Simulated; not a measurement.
Geometry optimisation, DFT PBEsol, scalar-relativistic, plane waves, PAW.

input.yaml

```yaml
crystal:
  lattice:
    - [5.846359, 0.0, 0.0]
    - [0.0, 5.308, 0.0]
    - [0.0, 0.0, 15.709827]
  atoms:
    - { symbol: Si, position: [0.0, 0.0, 0.06365442] }
    - { symbol: Si, position: [0.49999999, 0.25, 0.06365442] }
    - { symbol: O, position: [0.0, 0.0, 0.17738243] }
    - { symbol: O, position: [0.1944, 0.25, 0.06365442] }
    - { symbol: O, position: [0.49999999, 0.0, 0.13599973] }
    - { symbol: O, position: [0.80559998, 0.25, 0.06365442] }
    - { symbol: Si, position: [0.49999999, 0.0, 0.24972773] }
    - { symbol: Si, position: [0.0, 0.25, 0.24972773] }
    - { symbol: O, position: [0.49999999, 0.0, 0.36345573] }
    - { symbol: O, position: [0.69439998, 0.25, 0.24972773] }
    - { symbol: O, position: [0.0, 0.0, 0.32207303] }
    - { symbol: O, position: [0.30559999, 0.25, 0.24972773] }
    - { symbol: Si, position: [0.0, 0.5, 0.06365442] }
    - { symbol: Si, position: [0.49999999, 0.75, 0.06365442] }
    - { symbol: O, position: [0.0, 0.5, 0.17738243] }
    - { symbol: O, position: [0.1944, 0.75, 0.06365442] }
    - { symbol: O, position: [0.49999999, 0.5, 0.13599973] }
    - { symbol: O, position: [0.80559998, 0.75, 0.06365442] }
    - { symbol: Si, position: [0.49999999, 0.5, 0.24972773] }
    - { symbol: Si, position: [0.0, 0.75, 0.24972773] }
    - { symbol: O, position: [0.49999999, 0.5, 0.36345573] }
    - { symbol: O, position: [0.69439998, 0.75, 0.24972773] }
    - { symbol: O, position: [0.0, 0.5, 0.32207303] }
    - { symbol: O, position: [0.30559999, 0.75, 0.24972773] }
    - { symbol: Si, position: [0.83333331, 0.83333333, 0.40101184] }
    - { symbol: Cl, position: [0.83333331, 0.33333333, 0.39337331] }
    - { symbol: Cl, position: [0.65306286, 0.5907398, 0.49318345] }
basis:
  ecutwfc: 420.0
kpoints:
  mp_grid: { grid: [2, 2, 1] }
hamiltonian:
  xc: pbesol
  pseudopotentials: { kind: paw, paw: { folder: soft_1 } }
scf:
  occupations: { method: fermi_dirac, width: 0.05 }
  lower_state_search: "off"
relax:
  f_tol: 0.03
  max_steps: 60
  adjacent_minimum: "off"
  constraints: [{ sites: [0, 1, 3, 5, 12, 13, 15, 17] }]
```

Run as:

```bash
$ dft run input.yaml --threads 2 --pin off --max-ram 5120MiB --backend cpu --events-out ev --progress --plain --runs-dir out
```

Problem. Where does it end, and by what steps?

Solution. The run converged. Limits of this set-up: coarse k mesh, thin slab, slab without dipole correction, no dispersion correction for a molecule that may bind weakly, PAW files made for another functional. After 15 steps the energy has fallen by 13.002 eV; Cl26 moved furthest, 1.74 Å. Parted: O17–Si19 (1.79 → 2.52 Å), O23–Cl26 (1.73 → 2.87 Å), Cl26–Cl27 (2.33 → 2.92 Å).

```json
{"step": "0", "energy less start (eV)": "0.0000", "largest force component (eV/Å)": "5.837", "accepted": "yes"}
{"step": "1", "energy less start (eV)": "-3.0300", "largest force component (eV/Å)": "4.745", "accepted": "yes"}
{"step": "2", "energy less start (eV)": "-5.7540", "largest force component (eV/Å)": "4.092", "accepted": "yes"}
{"step": "3", "energy less start (eV)": "-7.4631", "largest force component (eV/Å)": "3.819", "accepted": "yes"}
{"step": "4", "energy less start (eV)": "-9.1800", "largest force component (eV/Å)": "2.770", "accepted": "yes"}
{"step": "5", "energy less start (eV)": "-10.4956", "largest force component (eV/Å)": "2.569", "accepted": "yes"}
{"step": "6", "energy less start (eV)": "-11.3706", "largest force component (eV/Å)": "1.985", "accepted": "yes"}
{"step": "7", "energy less start (eV)": "-11.9268", "largest force component (eV/Å)": "1.335", "accepted": "yes"}
{"step": "8", "energy less start (eV)": "-12.3297", "largest force component (eV/Å)": "0.939", "accepted": "yes"}
{"step": "9", "energy less start (eV)": "-12.6450", "largest force component (eV/Å)": "0.527", "accepted": "yes"}
{"step": "10", "energy less start (eV)": "-12.8497", "largest force component (eV/Å)": "0.348", "accepted": "yes"}
{"step": "11", "energy less start (eV)": "-12.9891", "largest force component (eV/Å)": "0.192", "accepted": "yes"}
{"step": "12", "energy less start (eV)": "-12.9985", "largest force component (eV/Å)": "0.157", "accepted": "yes"}
{"step": "13", "energy less start (eV)": "-12.9923", "largest force component (eV/Å)": "0.302", "accepted": "no"}
{"step": "14", "energy less start (eV)": "-13.0019", "largest force component (eV/Å)": "0.049", "accepted": "yes"}
{"step": "15", "energy less start (eV)": "-13.0024", "largest force component (eV/Å)": "0.028", "accepted": "yes"}
```

```xyz
27
Lattice="5.8464 0.0000 0.0000 0.0000 5.3080 0.0000 0.0000 0.0000 15.7098" Properties=species:S:1:pos:R:3
Si 0.000 0.000 1.000
Si 2.923 1.327 1.000
O 0.030 -0.004 2.804
O 1.137 1.327 1.000
O 2.906 -0.001 2.070
O 4.710 1.327 1.000
Si 2.955 0.008 4.181
Si -0.002 1.363 4.021
O 3.203 0.062 5.874
O 4.053 1.351 3.883
O -0.115 -0.031 5.202
O 1.799 1.311 4.059
Si 0.000 2.654 1.000
Si 2.923 3.981 1.000
O 0.047 2.655 2.720
O 1.137 3.981 1.000
O 2.908 2.655 1.966
O 4.710 3.981 1.000
Si 2.944 2.656 4.485
Si -0.005 3.935 4.026
O 3.070 2.603 6.071
O 4.044 3.958 3.910
O -0.020 2.649 5.064
O 1.803 4.002 4.084
Si 4.665 5.379 6.597
Cl 5.723 1.419 7.658
Cl 4.476 4.026 8.082
```

Whether the end is a true minimum wasn't checked by a vibrational analysis.

The run took 2.7 min on 2 threads of Intel(R) Xeon(R) Platinum 8259CL CPU @ 2.50GHz (Skylake/Cascade Lake), on a shared host, peak memory 0.92 GiB.
